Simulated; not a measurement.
# ReS: magnetic order and moments, part 2 of 2

Aim, for ReS: relax the cell, then find which magnetic order is lowest, then follow the energy without spin against volume.

DFT r2SCAN, scalar-relativistic, plane waves, PAW. The steps go on from the part before.

## (6) Magnetic start: antiferromagnetic, doubled cell, propagation vector (0, 0, 1/2)

input.yaml reads:

```yaml
crystal:
  lattice:
    - [2.9603593169, 0.0, 0.0]
    - [0.0, 2.9603593169, 0.0]
    - [0.0, 0.0, 5.9207186339]
  atoms:
    - { symbol: Re, position: [1.0, 1.0, 0.0], spin: 2.0 }
    - { symbol: S, position: [0.5, 0.5, 0.25] }
    - { symbol: Re, position: [1.0, 1.0, 0.5], spin: -2.0 }
    - { symbol: S, position: [0.5, 0.5, 0.75] }
basis:
  ecutwfc: 500
kpoints:
  mp_grid: { grid: [14, 14, 7] }
hamiltonian:
  xc: r2scan
scf:
  occupations: { method: gaussian, width: 0.1 }
output:
  forces: true
  stress: true
  eigenvalues: true
  populations: true
magnetization:
  spin_polarized: true
```

Command:

```sh
$ dft run input.yaml --threads 1 --pin off --max-ram 2560MiB --backend cpu --events-out ev --progress --plain --runs-dir out
```

The program printed (excerpt; [...] marks lines left out):

```text
Warning: RAYON_NUM_THREADS=1 ignored (pool sized by the plan → 1); use --threads N
[...]
Pseudopotentials: kind: paw
Pseudopotential: Re, paw, valence charge 15, recommended cutoff 500 eV (meta_gga), Re.paw
Pseudopotential: S, paw, valence charge 6, recommended cutoff 500 eV (meta_gga), S.paw
Functional definition: r2SCAN
[...]
Crystal: 4 atoms, lattice volume = 51.888 Å³
Basis set: ecut = 500 eV, 1333 PW (Γ), exchange–correlation on 96×96×180 points (64 copies of the dense FFT grid, shifted against one another)
[...]
WARN: the starting moments were not kept: the SCF closed with an absolute magnetisation of 8.2e-6 μB, where they sum to 4 μB in size (2 sites). That is at most 0.1 of that sum. Measured as dr2_m measures the in/out step, that magnetisation stands 8.3e-12 eV from none, at or under the [...]
  atom   2  S      0.00000000     0.00000000    -0.00000001
  atom   3  Re     0.00000000    -0.00000000     0.00000000
  atom   4  S      0.00000000     0.00000000     0.00000001
[...]
--- Stress (GPa, compression-positive) ---
        0.033085       0.000000       0.000000
        0.000000       0.033085       0.000000
        0.000000       0.000000       0.033081
  P = ⅓ Tr σ = 0.0331 GPa (0.331 kbar)
--- Band table (eV; the first three rows and the last of 288) ---
[...]
--- Löwdin populations: 4 sites ---
  site symbol       q [e]    m [muB]
     0     Re     14.7825    -0.0000
     1      S      5.9020    -0.0000
     2     Re     14.7825     0.0000
     3      S      5.9020    -0.0000
  spilling = 0.015024 (of n_electrons = 42.000000)
```

Wall time 1.8 min (1 thread of Intel Xeon 6975P-C (Granite Rapids), shared host); peak memory 0.94 GiB.

Read-out: -5892.8315 eV/atom at zero smearing, pressure 0.03 GPa and no gap on the mesh. The moments have vanished. The log warns that the starting moments were lost.

## (7) The magnetic starts in order of energy

All runs keep the base geometry. A propagation vector, in units of the reciprocal vectors, doubles the cell. Energies are extrapolated to zero smearing. Site moments are spin moments in atom-centred spheres that scale with the neighbour distance.

```tsv
start	ends	energy above the lowest (meV/atom)	site moments (μB)	gap on the mesh (eV)	pressure (GPa)	CPU time
no spin	non-magnetic (imposed)	0.00	none	metal	0.0	8.8 s
large parallel starting moments	non-magnetic	0.00	none over 0.05	metal	0.0	12 s
antiferromagnetic, doubled cell, propagation vector (0, 0, 1/2)	non-magnetic	0.00	none over 0.05	metal	0.0	1.8 min
```

## (8) V/V0 = 1.06, start: no spin polarisation

input.yaml reads:

```yaml
crystal:
  lattice:
    - [3.0184203185, 0.0, 0.0]
    - [0.0, 3.0184203185, 0.0]
    - [0.0, 0.0, 3.0184203185]
  atoms:
    - { symbol: Re, position: [0.0, 0.0, 0.0] }
    - { symbol: S, position: [0.5, 0.5, 0.5] }
basis:
  ecutwfc: 500
kpoints:
  mp_grid: { grid: [14, 14, 14] }
hamiltonian:
  xc: r2scan
scf:
  occupations: { method: gaussian, width: 0.1 }
output:
  forces: true
  stress: true
  eigenvalues: true
  write_density: true
  write_potential: true
  elf: true
  volumetric_format: npy
```

Command:

```sh
$ dft run input.yaml --threads 1 --pin off --max-ram 2560MiB --backend cpu --events-out ev --progress --plain --runs-dir out
```

The program printed (excerpt; [...] marks lines left out):

```text
Warning: RAYON_NUM_THREADS=1 ignored (pool sized by the plan → 1); use --threads N
[...]
[... 4 set-up lines as earlier in the session ...]
[...]
Crystal: 2 atoms, lattice volume = 27.500 Å³
[...]
  atom   2  S      0.00000000     0.00000000     0.00000000
[...]
--- Stress (GPa, compression-positive) ---
      -13.604209      -0.000000       0.000000
        0.000000     -13.604209       0.000000
        0.000000      -0.000000     -13.604209
  P = ⅓ Tr σ = -13.6042 GPa (-136.042 kbar)
--- Band table (eV; the first three rows and the last of 120) ---
  k-point 0: bands = ["-62.7414", "-23.9294", "-23.9294", "-23.9294", "1.3380", "14.6111", "14.6111", "16.6182", "16.6182", "16.6182", "19.7452", "19.7452", "19.7452", "21.8450", "29.2624"]
[...]
```

It took 4.3 s on 1 thread of Intel Xeon 6975P-C (Granite Rapids), shared host; peak memory 0.47 GiB.

Density in a lattice plane of the grid's cell (edges 3.02 and 3.02 Å, at 0.000 of the third edge), which holds Re.

Ten even steps from ' ' (0.18 e/Å³) to '@' (6.76 e/Å³):
```
@@@@@@@@##==::..                  ..::==##@@@@@@
@@@@@@%%++==::..                  ..::==++%%@@@@
%%%%##**==::..                      ..::==**##%%
++++==--::..                          ..::--==++
--::::....                              ....::::
......                                      ....
                                                
                                                
                                                
                                                
                                                
                                                
                                                
......                                      ....
--::::....                              ....::::
++++==--::..                          ..::--==++
%%%%##**==::..                      ..::==**##%%
@@@@@@%%++==::..                  ..::==++%%@@@@
@@@@@@@@##==::..                  ..::==##@@@@@@
@@@@@@@@##++--..                  ..--++##@@@@@@
```
Columns run along the first of these edges and rows up along the second, over one cell in 24 and 20 even steps from the bottom left corner. Atoms in the plane (fractional): Re at (0.00, 0.00).

ELF in the same plane.

Values, 12 rows by 12 columns:
```
0.49 0.63 0.70 0.51 0.27 0.29 0.37 0.29 0.27 0.51 0.70 0.63
0.71 0.70 0.60 0.36 0.22 0.26 0.31 0.26 0.22 0.36 0.60 0.70
0.57 0.51 0.36 0.21 0.19 0.20 0.22 0.20 0.19 0.21 0.36 0.51
0.30 0.27 0.22 0.19 0.16 0.14 0.14 0.14 0.16 0.19 0.22 0.27
0.30 0.29 0.26 0.20 0.14 0.10 0.09 0.10 0.14 0.20 0.26 0.29
0.40 0.37 0.31 0.22 0.14 0.09 0.07 0.09 0.14 0.22 0.31 0.37
0.30 0.29 0.26 0.20 0.14 0.10 0.09 0.10 0.14 0.20 0.26 0.29
0.30 0.27 0.22 0.19 0.16 0.14 0.14 0.14 0.16 0.19 0.22 0.27
0.57 0.51 0.36 0.21 0.19 0.20 0.22 0.20 0.19 0.21 0.36 0.51
0.71 0.70 0.60 0.36 0.22 0.26 0.31 0.26 0.22 0.36 0.60 0.70
0.49 0.63 0.70 0.51 0.27 0.29 0.37 0.29 0.27 0.51 0.70 0.63
0.21 0.49 0.71 0.57 0.30 0.30 0.40 0.30 0.30 0.57 0.71 0.49
```
Columns run along the first of these edges and rows up along the second, over one cell in 12 and 12 even steps from the bottom left corner. Atoms in the plane (fractional): Re at (0.00, 0.00).

Both are smooth fields of the valence electrons: close to the nuclei they are not physical.

Outside the cores ELF peaks at 0.83 in the shell around S, 0.8 Å from S.

This run gives -5892.7964 eV/atom at zero smearing, pressure -13.60 GPa and no gap on the mesh.

## (9) V/V0 = 1.12, start: no spin polarisation

input.yaml reads:

```yaml
crystal:
  lattice:
    - [3.0743296585, 0.0, 0.0]
    - [0.0, 3.0743296585, 0.0]
    - [0.0, 0.0, 3.0743296585]
  atoms:
    - { symbol: Re, position: [0.0, 0.0, 0.0] }
    - { symbol: S, position: [0.5, 0.5, 0.5] }
basis:
  ecutwfc: 500
kpoints:
  mp_grid: { grid: [14, 14, 14] }
hamiltonian:
  xc: r2scan
scf:
  occupations: { method: gaussian, width: 0.1 }
output:
  forces: true
  stress: true
  eigenvalues: true
```

Command:

```sh
$ dft run input.yaml --threads 1 --pin off --max-ram 2560MiB --backend cpu --events-out ev --progress --plain --runs-dir out
```

The program printed (excerpt; [...] marks lines left out):

```text
Warning: RAYON_NUM_THREADS=1 ignored (pool sized by the plan → 1); use --threads N
[...]
[... 4 set-up lines as earlier in the session ...]
[...]
Crystal: 2 atoms, lattice volume = 29.057 Å³
[...]
  atom   2  S      0.00000000    -0.00000000     0.00000000
[...]
--- Stress (GPa, compression-positive) ---
      -23.174182       0.000000       0.000000
       -0.000000     -23.174182       0.000000
        0.000000       0.000000     -23.174182
  P = ⅓ Tr σ = -23.1742 GPa (-231.742 kbar)
--- Band table (eV; the first three rows and the last of 120) ---
  k-point 0: bands = ["-64.0178", "-25.2029", "-25.2029", "-25.2029", "0.5823", "13.7280", "13.7280", "15.4099", "15.4099", "15.4099", "18.4566", "18.4566", "18.4566", "19.9887", "27.8669"]
[...]
```

It took 3.2 s on 1 thread of Intel Xeon 6975P-C (Granite Rapids), shared host; peak memory 0.46 GiB.

Read-out: -5892.7054 eV/atom at zero smearing, pressure -23.17 GPa and no gap on the mesh.

## (10) V/V0 = 1.2, start: no spin polarisation

input.yaml: that of step 9 with these lines changed.

```diff
@@ -2,5 +2,5 @@
   lattice:
-    - [3.0743296585, 0.0, 0.0]
-    - [0.0, 3.0743296585, 0.0]
-    - [0.0, 0.0, 3.0743296585]
+    - [3.145851196, 0.0, 0.0]
+    - [0.0, 3.145851196, 0.0]
+    - [0.0, 0.0, 3.145851196]
   atoms:
```

Command:

```sh
$ dft run input.yaml --threads 1 --pin off --max-ram 2560MiB --backend cpu --events-out ev --progress --plain --runs-dir out
```

The program printed (excerpt; [...] marks lines left out):

```text
Warning: RAYON_NUM_THREADS=1 ignored (pool sized by the plan → 1); use --threads N
[...]
[... 4 set-up lines as earlier in the session ...]
[...]
Crystal: 2 atoms, lattice volume = 31.133 Å³
[...]
  atom   2  S      0.00000000    -0.00000000    -0.00000000
[...]
--- Stress (GPa, compression-positive) ---
      -31.351137      -0.000000       0.000000
        0.000000     -31.351137       0.000000
        0.000000       0.000000     -31.351137
  P = ⅓ Tr σ = -31.3511 GPa (-313.511 kbar)
--- Band table (eV; the first three rows and the last of 120) ---
  k-point 0: bands = ["-65.5376", "-26.7196", "-26.7196", "-26.7196", "-0.3164", "12.6629", "12.6629", "13.9865", "13.9865", "13.9865", "16.9200", "16.9200", "16.9200", "17.8250", "26.2046"]
[...]
```

Run time: 3.1 s. Hardware: 1 thread of Intel Xeon 6975P-C (Granite Rapids), shared host; peak memory 0.47 GiB.

Result: -5892.5256 eV/atom at zero smearing, pressure -31.35 GPa and no gap on the mesh.

## (11) V/V0 = 1.3, start: no spin polarisation

input.yaml: that of step 10 with these lines changed.

```diff
@@ -2,5 +2,5 @@
   lattice:
-    - [3.145851196, 0.0, 0.0]
-    - [0.0, 3.145851196, 0.0]
-    - [0.0, 0.0, 3.145851196]
+    - [3.2309150898, 0.0, 0.0]
+    - [0.0, 3.2309150898, 0.0]
+    - [0.0, 0.0, 3.2309150898]
   atoms:
@@ -20 +20,5 @@
   eigenvalues: true
+  write_density: true
+  write_potential: true
+  elf: true
+  volumetric_format: npy
```

Command:

```sh
$ dft run input.yaml --threads 1 --pin off --max-ram 2560MiB --backend cpu --events-out ev --progress --plain --runs-dir out
```

The program printed (excerpt; [...] marks lines left out):

```text
Warning: RAYON_NUM_THREADS=1 ignored (pool sized by the plan → 1); use --threads N
[...]
[... 4 set-up lines as earlier in the session ...]
[...]
Crystal: 2 atoms, lattice volume = 33.727 Å³
[...]
  atom   2  S      0.00000000    -0.00000000    -0.00000000
[...]
--- Stress (GPa, compression-positive) ---
      -36.834447       0.000000       0.000000
        0.000000     -36.834447       0.000000
        0.000000       0.000000     -36.834447
  P = ⅓ Tr σ = -36.8344 GPa (-368.344 kbar)
--- Band table (eV; the first three rows and the last of 120) ---
  k-point 0: bands = ["-67.1930", "-28.3727", "-28.3727", "-28.3727", "-1.2977", "11.4842", "11.4842", "12.4539", "12.4539", "12.4539", "15.2412", "15.2412", "15.2412", "15.5286", "24.3918"]
[...]
```

It took 4 s on 1 thread of Intel Xeon 6975P-C (Granite Rapids), shared host; peak memory 0.47 GiB.

Density in a lattice plane of the grid's cell (edges 3.23 and 3.23 Å, at 0.000 of the third edge), which holds Re.

Ten even steps from '0' (0.12 e/Å³) to '9' (6.76 e/Å³):
```
999864210000000001246899
998753100000000000135789
776532100000000000123567
544321000000000000012344
221110000000000000001112
100000000000000000000000
000000000000000000000000
000000000000000000000000
000000000000000000000000
000000000000000000000000
000000000000000000000000
000000000000000000000000
000000000000000000000000
100000000000000000000000
221110000000000000001112
544321000000000000012344
776532100000000000123567
998753100000000000135789
999864210000000001246899
999974210000000001247999
```
Columns run along the first of these edges and rows up along the second, over one cell in 24 and 20 even steps from the bottom left corner. Atoms in the plane (fractional): Re at (0.00, 0.00).

ELF in the same plane.

Values, 12 rows by 12 columns:
```
0.52 0.65 0.70 0.46 0.26 0.29 0.35 0.29 0.26 0.46 0.70 0.65
0.72 0.70 0.57 0.32 0.21 0.24 0.28 0.24 0.21 0.32 0.57 0.70
0.52 0.46 0.32 0.20 0.17 0.18 0.18 0.18 0.17 0.20 0.32 0.46
0.28 0.26 0.21 0.17 0.14 0.12 0.11 0.12 0.14 0.17 0.21 0.26
0.31 0.29 0.24 0.18 0.12 0.08 0.07 0.08 0.12 0.18 0.24 0.29
0.38 0.35 0.28 0.18 0.11 0.07 0.07 0.07 0.11 0.18 0.28 0.35
0.31 0.29 0.24 0.18 0.12 0.08 0.07 0.08 0.12 0.18 0.24 0.29
0.28 0.26 0.21 0.17 0.14 0.12 0.11 0.12 0.14 0.17 0.21 0.26
0.52 0.46 0.32 0.20 0.17 0.18 0.18 0.18 0.17 0.20 0.32 0.46
0.72 0.70 0.57 0.32 0.21 0.24 0.28 0.24 0.21 0.32 0.57 0.70
0.52 0.65 0.70 0.46 0.26 0.29 0.35 0.29 0.26 0.46 0.70 0.65
0.22 0.52 0.72 0.52 0.28 0.31 0.38 0.31 0.28 0.52 0.72 0.52
```
Columns run along the first of these edges and rows up along the second, over one cell in 12 and 12 even steps from the bottom left corner. Atoms in the plane (fractional): Re at (0.00, 0.00).

Both are smooth fields of the valence electrons: close to the nuclei they are not physical.

Maxima of ELF outside the ion cores: 0.85 in the shell around S, 0.8 Å from S.

Result: -5892.2464 eV/atom at zero smearing, pressure -36.83 GPa and no gap on the mesh.

## (12) Summary: the volume

The cell is scaled evenly at fixed fractional positions; V0 is the volume of the base cell. Start: no spin polarisation.

```tsv
V/V0	energy above the lowest (meV/atom)	pressure (GPa)
1.06	0.00	-13.6
1.12	90.9	-23.2
1.20	271	-31.4
1.30	550	-36.8
```

## (13) Results

What follows sums up all 2 parts. Changes of volume or cell count from the first structure of part 1.

| quantity | value |
| --- | --- |
| relaxed cell | a = 2.960 Å, b = 2.960 Å, c = 2.960 Å, α = 90.00°, β = 90.00°, γ = 90.00° |
| space group (0.01 Å) | Pm-3m (No. 221) |
| volume | 12.97 Å³/atom |
| formation energy (elements from runs with the same settings, not shown) | +0.48 eV/atom |
| magnetic state | non-magnetic from all starts in the table |
| lowest point, start “no spin polarisation” | V/V0 = 1.06 |

**Reading.** The cell grew by 5.2 % in volume on relaxing. No start in the table keeps a moment. For the start “no spin polarisation” the lowest point lies at V/V0 = 1.06, the smallest volume tried; all points are expanded cells, and the minimum lies below them. Spin-orbit coupling is left out for Re. 
